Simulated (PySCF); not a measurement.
# TiOF2 (SMILES [O]=[Ti]([F])[F]) at HF/3-21G

What is the vertical ionisation energy of TiOF2 at HF/3-21G? The job is set up through a Python script.

The calculation is run with PySCF 2.14.0.

6 further runs of the same task are left out: 2 that didn't finish, 4 set aside as unsound or not needed.

**1. Starting point**

The species is TiOF2 (4 atoms), meant as a singlet with charge 0. SMILES: `[O]=[Ti]([F])[F]`. The shape comes from GFN2-xTB, which is rough for such elements, and wasn't checked as a minimum.

Bond lengths: O1–Ti2 1.596 Å, Ti2–F3 1.722 Å, Ti2–F4 1.721 Å. Angles: O1–Ti2–F3 111.7°, O1–Ti2–F4 111.8°, F3–Ti2–F4 113.6°.

**2. The energy at HF/3-21G**

start.xyz

```xyz
4
F2OTi
O      0.126060     0.507440     1.465250
Ti    -0.303530    -0.166110     0.083020
F      0.833410    -1.354510    -0.428040
F     -0.655940     1.013190    -1.120230
```

input.py

```python
from pyscf import gto

molecule = gto.Mole()
molecule.atom = 'start.xyz'
molecule.verbose = 4
molecule.max_memory = 1860
molecule.basis = '3-21g'
molecule.build()

mf = molecule.RHF()
mf.conv_tol = 1e-10
mf.kernel()
if not mf.converged:
    mf = mf.newton().run(mf.mo_coeff, mf.mo_occ)

energy = mf.e_tot
print('E = %.10f Eh' % energy)
```

On the command line:

```
$ OMP_NUM_THREADS=1 python input.py
```

Output:

```text
PySCF version 2.14.0

[INPUT] num. atoms = 4
[INPUT] num. electrons = 48
[INPUT] charge = 0
[INPUT] spin (= nelec alpha-beta = 2S) = 0
[INPUT] symmetry False subgroup None
[INPUT] Mole.unit = angstrom
[INPUT] Symbol           X                Y                Z      unit          X                Y                Z       unit  Magmom
[INPUT]  1 O      0.126060000000   0.507440000000   1.465250000000 AA    0.238218875263   0.958922624649   2.768921204019 Bohr   0.0
[INPUT]  2 Ti    -0.303530000000  -0.166110000000   0.083020000000 AA   -0.573588570589  -0.313902406552   0.156885062861 Bohr   0.0
[INPUT]  3 F      0.833410000000  -1.354510000000  -0.428040000000 AA    1.574916649474  -2.559652932985  -0.808878370359 Bohr   0.0
[INPUT]  4 F     -0.655940000000   1.013190000000  -1.120230000000 AA   -1.239546954147   1.914651612148  -2.116927896522 Bohr   0.0

[... 56 lines left out ...]
converged SCF energy = -1116.66116846779
E = -1116.6611684678 Eh
```

Wall time 0.7 s (1 thread of AMD EPYC 9R45 (Zen 5), shared host); peak memory 0.12 GiB.

**3. The doublet cation at the same level**

input.py

```python
from pyscf import gto

mol = gto.Mole()
mol.atom = 'O 0.126060 0.507440 1.465250; Ti -0.303530 -0.166110 0.083020; F 0.833410 -1.354510 -0.428040; F -0.655940 1.013190 -1.120230'
mol.charge = 1
mol.spin = 1
mol.basis = '3-21g'
mol.verbose = 3
mol.max_memory = 1860
mol.build()

calc0 = mol.UHF()
calc0.conv_tol = 1e-10
calc0.kernel()
if not calc0.converged:
    calc0 = calc0.newton().run(calc0.mo_coeff, calc0.mo_occ)

e_tot = calc0.e_tot
print(f'total energy: {e_tot:.8f} hartree')
```

On the command line:

```
$ OMP_NUM_THREADS=1 python input.py
```

Output:

```text
converged SCF energy = -1116.27990167863  <S^2> = 0.78034336  2S+1 = 2.0301166
total energy: -1116.27990168 hartree
```

Run time: 1 s. Hardware: 1 thread of AMD EPYC 9R45 (Zen 5), shared host; peak memory 0.13 GiB.

**4. Results**

At HF/3-21G:

| quantity | value |
| --- | --- |
| singlet TiOF2: total energy | -1116.66117 Eh |
| singlet TiOF2: dipole moment | 4.77 D |
| singlet TiOF2: HOMO energy | -12.98 eV |
| singlet TiOF2: LUMO energy | -0.27 eV |
| singlet TiOF2: HOMO–LUMO gap | 12.71 eV |
| doublet cation: total energy | -1116.27990 Eh |
| doublet cation: HOMO energy (highest over α and β) | -22.26 eV |
| doublet cation: LUMO energy (lowest over α and β) | -8.76 eV |
| doublet cation: ⟨S²⟩ | 0.780 |
| vertical ionisation energy (to the doublet cation) | 10.375 eV |

What this shows: The vertical ionisation energy comes to 10.37 eV (239 kcal/mol). The negative HOMO energy of the first species, 12.98 eV, lies 2.61 eV above that difference. Mulliken charges (singlet TiOF2) run from -0.60 on O1 to +1.67 on Ti2.
